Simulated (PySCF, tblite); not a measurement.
# CH7AsGeS2: geometry, infrared bands and NMR shifts

Wanted: the infrared bands and NMR shifts of CH7AsGeS2 (`C[S][Ge@@H]([SH])[AsH2]`), by calculation.

Computed with tblite 0.8.0 and PySCF 2.14.0, with density-fitted response routines of our own, on a single molecule in the gas phase. Atoms are numbered from 0 throughout.

## (1) Starting geometry

12 atoms, charge 0, multiplicity 1; geometry from: force field or distance geometry start.

Bonds of the start (Å): C0–S1 1.84, S1–Ge2 2.23, Ge2–S3 2.21, Ge2–As4 2.38, C0–H5 1.10, C0–H6 1.11, C0–H7 1.11, Ge2–H8 1.56, S3–H9 1.39, As4–H10 1.57, As4–H11 1.57.

## (2) Relaxing the molecule with GFN2-xTB

What the job is given:

```
{"job": {"kind": "relax", "xc": "GFN2-xTB", "basis": "xTB"}, "charge": 0, "multiplicity": 1}
C      2.277300    -0.839400    -0.284600
S      0.761800    -0.204900    -1.111100
Ge    -0.505700     0.615300     0.527800
S     -0.536000     2.818600     0.380400
As    -2.655600    -0.396700     0.339200
H      3.160200    -0.473300    -0.829800
H      2.236500    -1.943400    -0.240500
H      2.275200    -0.469300     0.765000
H      0.085700     0.236200     1.921000
H     -1.568600     3.326300    -0.396800
H     -2.699000    -1.338300    -0.921200
H     -2.830400    -1.331800     1.589100
```

The run is started by

```console
> OMP_NUM_THREADS=1 python probes_run.py task.json out
```

This one command runs all jobs of the session in turn.

The program printed:

```text
step      E/eV     max force
  0    -449.46495    2.263
  1    -449.65216    1.974
  2    -450.04040    1.379
  3    -450.14720    1.119
  4    -450.26772    0.717
  5    -450.30676    0.604
  6    -450.34955    0.494
  7    -450.36542    0.364
  8    -450.38109    0.289
  9    -450.38996    0.328
 10    -450.39886    0.218
 11    -450.40363    0.210
 12    -450.40877    0.189
 13    -450.41386    0.228
 14    -450.41953    0.216
 15    -450.42442    0.167
 16    -450.42773    0.132
 17    -450.42986    0.125
 18    -450.43180    0.133
 19    -450.43400    0.189
 20    -450.43648    0.173
 21    -450.43826    0.094
 22    -450.43905    0.056
 23    -450.43936    0.038
 24    -450.43959    0.049
 25    -450.43988    0.066
 26    -450.44015    0.057
 27    -450.44036    0.040
 28    -450.44056    0.045
 29    -450.44087    0.076
 30    -450.44132    0.097
 31    -450.44179    0.083
 32    -450.44212    0.040
 33    -450.44232    0.039
 34    -450.44252    0.058
 35    -450.44282    0.070
 36    -450.44324    0.062
 37    -450.44369    0.057
 38    -450.44404    0.052
 39    -450.44431    0.046
 40    -450.44463    0.052
 41    -450.44513    0.069
 42    -450.44596    0.109
 43    -450.44716    0.149
 44    -450.44862    0.158
 45    -450.45015    0.128
 46    -450.45186    0.111
 47    -450.45415    0.134
 48    -450.45712    0.149
 49    -450.46002    0.154
 50    -450.45912    0.410
 51    -450.46318    0.275
 52    -450.46635    0.129
 53    -450.46844    0.113
 54    -450.47361    0.205
 55    -450.47556    0.092
 56    -450.47656    0.064
 57    -450.47723    0.054
 58    -450.47776    0.070
 59    -450.47888    0.109
 60    -450.48059    0.138
 61    -450.48282    0.129
 62    -450.48480    0.125
 63    -450.48635    0.113
 64    -450.48789    0.084
 65    -450.48986    0.102
 66    -450.49216    0.100
 67    -450.49417    0.116
 68    -450.49562    0.106
 69    -450.49680    0.106
 70    -450.49759    0.138
 71    -450.49896    0.104
 72    -450.49992    0.080
 73    -450.50056    0.050
 74    -450.50087    0.047
 75    -450.50119    0.047
 76    -450.50153    0.048
 77    -450.50195    0.068
 78    -450.50235    0.052
 79    -450.50270    0.062
 80    -450.50290    0.033
 81    -450.50300    0.025
 82    -450.50307    0.027
 83    -450.50324    0.036
 84    -450.50342    0.035
 85    -450.50366    0.039
 86    -450.50389    0.038
 87    -450.50405    0.029
 88    -450.50416    0.026
 89    -450.50426    0.027
 90    -450.50440    0.028
 91    -450.50461    0.033
 92    -450.50481    0.034
 93    -450.50494    0.030
 94    -450.50503    0.027
 95    -450.50513    0.029
 96    -450.50530    0.034
 97    -450.50556    0.037
 98    -450.50586    0.049
 99    -450.50609    0.044
100    -450.50623    0.031
101    -450.50631    0.028
102    -450.50639    0.030
103    -450.50650    0.032
104    -450.50668    0.044
105    -450.50697    0.047
106    -450.50729    0.043
107    -450.50752    0.021
108    -450.50760    0.021
109    -450.50764    0.018
110    -450.50769    0.016
111    -450.50780    0.023
112    -450.50796    0.031
113    -450.50821    0.045
114    -450.50859    0.061
115    -450.50896    0.088
116    -450.50768    0.219
117    -450.51013    0.114
118    -450.50434    0.364
119    -450.51100    0.086
120    -450.51152    0.068
121    -450.51271    0.081
122    -450.49766    0.637
123    -450.51449    0.097
124    -450.51547    0.061
125    -450.51714    0.260
126    -450.51943    0.059
127    -450.52120    0.068
128    -450.51317    0.560
129    -450.52447    0.066
130    -450.52631    0.048
131    -450.52297    0.508
132    -450.52970    0.053
133    -450.53146    0.052
134    -450.52682    0.525
135    -450.53432    0.056
136    -450.53567    0.058
137    -450.53609    0.284
138    -450.53832    0.057
139    -450.53905    0.053
140    -450.53988    0.182
141    -450.54071    0.064
142    -450.54097    0.036
143    -450.54142    0.028
144    -450.54159    0.026
145    -450.54172    0.022
146    -450.54179    0.019
147    -450.54187    0.022
148    -450.54194    0.023
149    -450.54201    0.022
150    -450.54207    0.027
151    -450.54216    0.028
152    -450.54228    0.026
153    -450.54248    0.034
154    -450.54275    0.041
155    -450.54311    0.045
156    -450.54346    0.052
157    -450.54388    0.051
158    -450.54425    0.037
159    -450.54476    0.036
160    -450.54500    0.041
161    -450.54546    0.076
162    -450.54571    0.073
163    -450.54605    0.046
164    -450.54628    0.031
165    -450.54642    0.014
166    -450.54646    0.013
167    -450.54647    0.008
```

Relaxation path: (not every step is listed)

```
step  energy from step 0 (eV)  largest force (eV/Å)
   0                   0.0000                2.2625
   1                  -0.1872                1.9736
   2                  -0.5754                1.3786
   3                  -0.6823                1.1191
   4                  -0.8028                0.7172
   5                  -0.8418                0.6038
   6                  -0.8846                0.4939
   7                  -0.9005                0.3637
   8                  -0.9161                0.2891
  23                  -0.9744                0.0382
  38                  -0.9791                0.0520
  53                  -1.0035                0.1132
  68                  -1.0307                0.1061
  83                  -1.0383                0.0358
  98                  -1.0409                0.0486
 113                  -1.0433                0.0445
 128                  -1.0482                0.5599
 143                  -1.0765                0.0277
 158                  -1.0793                0.0374
 162                  -1.0808                0.0734
 163                  -1.0811                0.0457
 164                  -1.0813                0.0306
 165                  -1.0815                0.0136
 166                  -1.0815                0.0134
 167                  -1.0815                0.0076
```

Close pairs (by a distance rule), those that changed most:

```
   bond  before (Å)  after (Å)  change (Å)
As4–H11       1.571      1.498      -0.073
As4–H10       1.574      1.504      -0.070
  S3–H9       1.389      1.326      -0.062
Ge2–As4       2.384      2.435      +0.051
 Ge2–S3       2.208      2.251      +0.042
 S1–Ge2       2.228      2.257      +0.028
  C0–H7       1.113      1.086      -0.027
  C0–H6       1.106      1.085      -0.021
```

The end geometry stands in the next job.

## (3) Infrared spectrum with GFN2-xTB

What the job is given:

```
{"job": {"kind": "ir", "xc": "GFN2-xTB", "basis": "xTB"}, "charge": 0, "multiplicity": 1}
C      2.229581    -0.565877    -0.173210
S      0.555979    -1.227412    -0.443128
Ge    -0.647157     0.264400     0.748108
S     -0.107930     2.345861     0.082625
As    -3.042709    -0.170437     0.737786
H      2.277873     0.465039    -0.513163
H      2.897960    -1.184257    -0.762791
H      2.486660    -0.633197     0.880067
H     -0.001082     0.278152     2.158618
H     -0.867530     2.307192    -1.003793
H     -3.008358    -0.237523    -0.764349
H     -2.772090    -1.642626     0.791923
```

The program printed:

```text
mode    cm-1     km/mol
  1      46.1      2.16
  2      64.8      2.82
  3      68.4      2.31
  4      85.5      4.34
  5      91.9      0.29
  6     116.7     18.43
  7     128.4     35.93
  8     172.7     10.53
  9     234.2      0.28
 10     352.6     28.20
 11     359.4     57.97
 12     534.1    131.49
 13     585.9    127.11
 14     625.5     16.92
 15     668.0     52.20
 16     716.4      5.94
 17     739.4    127.21
 18     950.9      0.08
 19     952.0     14.47
 20     998.9    112.55
 21    1320.3      0.59
 22    1444.4      6.75
 23    1449.9      8.55
 24    1655.5    466.84
 25    1899.8    555.51
 26    1943.4    474.98
 27    2429.2    104.05
 28    3016.0      3.34
 29    3023.2      6.60
 30    3056.3      3.16
```

Which atoms move in the most intense modes:

```
cm⁻¹  km/mol                       atoms
 534   131.5  H8 57 %, H10 20 %, H9 19 %
 586   127.1  H8 58 %, H9 16 %, H10 15 %
 739   127.2            H9 54 %, H8 37 %
 999   112.5          H10 49 %, H11 49 %
1656   466.8                     H8 98 %
1900   555.5                    H10 97 %
1943   475.0                    H11 97 %
2429   104.0                     H9 97 %
```

## (4) NMR shieldings: PBE0/pcSseg-1

The job, as its differences from that of step 3:

```diff
@@ -1,2 +1,2 @@
-{"job": {"kind": "ir", "xc": "GFN2-xTB", "basis": "xTB"}, "charge": 0, "multiplicity": 1}
+{"job": {"kind": "nmr", "xc": "PBE0", "basis": "pcSseg-1"}, "charge": 0, "multiplicity": 1}
 C      2.229581    -0.565877    -0.173210
```

With the program's defaults for keys left out, this is: GIAO PBE0/pcSseg-1 NMR shielding, non-relativistic, gas phase.

The program printed:

```text
coarse grid: 49864 points
cycle   1  E = -5150.1909863282  dE = -1.278e+00  |g| = 1.128e+00  |ddm| = 3.351e+00
cycle   2  E = -5150.1348222439  dE =  5.616e-02  |g| = 1.126e+00  |ddm| = 1.356e+00
cycle   3  E = -5150.2723215289  dE = -1.375e-01  |g| = 1.946e-01  |ddm| = 1.008e+00
cycle   4  E = -5150.2797571677  dE = -7.436e-03  |g| = 5.274e-02  |ddm| = 2.554e-01
cycle   5  E = -5150.2803762973  dE = -6.191e-04  |g| = 7.975e-03  |ddm| = 6.450e-02
cycle   6  E = -5150.2803897682  dE = -1.347e-05  |g| = 2.559e-03  |ddm| = 1.362e-02
cycle   7  E = -5150.2803914881  dE = -1.720e-06  |g| = 5.631e-04  |ddm| = 3.769e-03
final grid: 98416 points
cycle   8  E = -5150.2804136562  dE =  6.474e-09  |g| = 6.446e-04  |ddm| = 2.051e-03
cycle   9  E = -5150.2804135381  dE =  1.182e-07  |g| = 9.390e-04  |ddm| = 2.076e-03
cycle  10  E = -5150.2804137929  dE = -2.549e-07  |g| = 1.128e-04  |ddm| = 1.162e-03
cycle  11  E = -5150.2804137942  dE = -1.326e-09  |g| = 1.132e-05  |ddm| = 8.388e-05
cycle  12  E = -5150.2804137943  dE = -2.274e-11  |g| = 1.982e-06  |ddm| = 1.329e-05
converged SCF energy = -5150.2804137943

GIAO shielding tensors (ppm)
atom      isotropic    diamagn.    paramagn.     s11        s22        s33       span
  0 C      169.386     251.124     -81.738    156.108    162.062    189.989     33.880
  1 S      575.779    1058.728    -482.949    462.107    531.319    733.911    271.804
  2 Ge    1264.110    2757.830   -1493.720   1060.135   1289.327   1442.869    382.735
  3 S      692.024    1057.449    -365.425    581.185    673.925    820.963    239.778
  4 As    1910.945    2877.530    -966.586   1801.923   1918.698   2012.212    210.289
  5 H       29.077      30.517      -1.440     22.321     29.649     35.261     12.940
  6 H       29.573      29.039       0.534     23.564     26.070     39.085     15.521
  7 H       29.663      30.186      -0.522     24.082     27.213     37.696     13.614
  8 H       25.639      28.987      -3.347     19.517     20.756     36.645     17.128
  9 H       31.436      30.578       0.858     23.262     28.884     42.163     18.901
 10 H       29.478      29.584      -0.106     21.736     26.014     40.685     18.950
 11 H       29.326      29.433      -0.108     20.657     25.568     41.752     21.095
```

Wall time 50 s (1 thread of Arm Neoverse V1, shared host); peak memory 0.81 GiB.

Shifts follow as δ = σ(reference) − σ, with reference shieldings (ppm) from runs at the same level and on the same kind of geometry: ¹H TMS 31.72, ¹³C TMS 186.9, ³³S CS2 504, ⁷³Ge GeMe4 1331, ⁷⁵As AsH3 1989. The references are single molecules in the gas phase. Shifts against hydride references such as AlH4− lie on their own scale. Atoms listed in one row are averaged.

```
     atoms                                environment  σ (ppm)  δ (ppm)
        C0                  methyl carbon bonded to S    169.4     17.5
        H8  hydrogen on a germanium bonded to As, 2 S    25.64     6.08
  H10, H11        hydrogen on an arsenic bonded to Ge    29.40     2.32
H5, H6, H7    hydrogen on a methyl carbon bonded to S    29.44     2.28
        H9          hydrogen on a sulfur bonded to Ge    31.44     0.28
        S1                     sulfur bonded to C, Ge      576      -72
        S3                     sulfur bonded to Ge, H      692     -188
       Ge2             germanium bonded to As, 2 S, H     1264       67
       As4                  arsenic bonded to Ge, 2 H     1911       78
```

The run also stored atomic charges by several schemes (e):

```
atoms  Mulliken    IAO  Hirshfeld  ESP fit
   C0     -0.38  -0.50      -0.12    -0.20
   S1     -0.22  -0.16      -0.12    -0.30
  Ge2      0.23   0.44       0.25     0.15
   S3     -0.27  -0.30      -0.15    -0.32
  As4     -0.20   0.02       0.08    -0.13
```

Mayer bond orders: C0–S1 0.98, S1–Ge2 0.99, Ge2–S3 1.05, Ge2–As4 0.99.

## (5) Summary of results

| quantity | value |
| --- | --- |
| strongest single infrared mode (GFN2-xTB) | 1900 cm⁻¹, 556 km/mol |
| zero-point energy (GFN2-xTB) | 42.5 kcal/mol |
| ¹³C shifts against TMS (PBE0/pcSseg-1) | 17.5 ppm |
| ¹H shifts against TMS (PBE0/pcSseg-1, means over atoms taken as alike) | 6.08, 2.32, 2.28, 0.28 ppm |
| ³³S shifts against CS2 (PBE0/pcSseg-1) | -72, -188 ppm |
| ⁷³Ge shifts against GeMe4 (PBE0/pcSseg-1) | 67 ppm |
| ⁷⁵As shifts against AsH3 (PBE0/pcSseg-1) | 78 ppm |

Over 167 steps the energy fell by 1.082 eV; of the close pairs, As4–H11 changed most, 1.571 to 1.498 Å. All 30 modes are real, so the xTB geometry is a minimum. The strongest single mode, at 1900 cm⁻¹, moves mainly H10. Unscaled tight-binding wavenumbers are off by several per cent, some by more. Its intensities can rank the bands wrongly. At PBE0/pcSseg-1: The largest span, 383 ppm, is at Ge2, where the paramagnetic term is -1494 ppm. Spin-orbit coupling is left out, which matters for shieldings and couplings at and beside the heavy atoms.
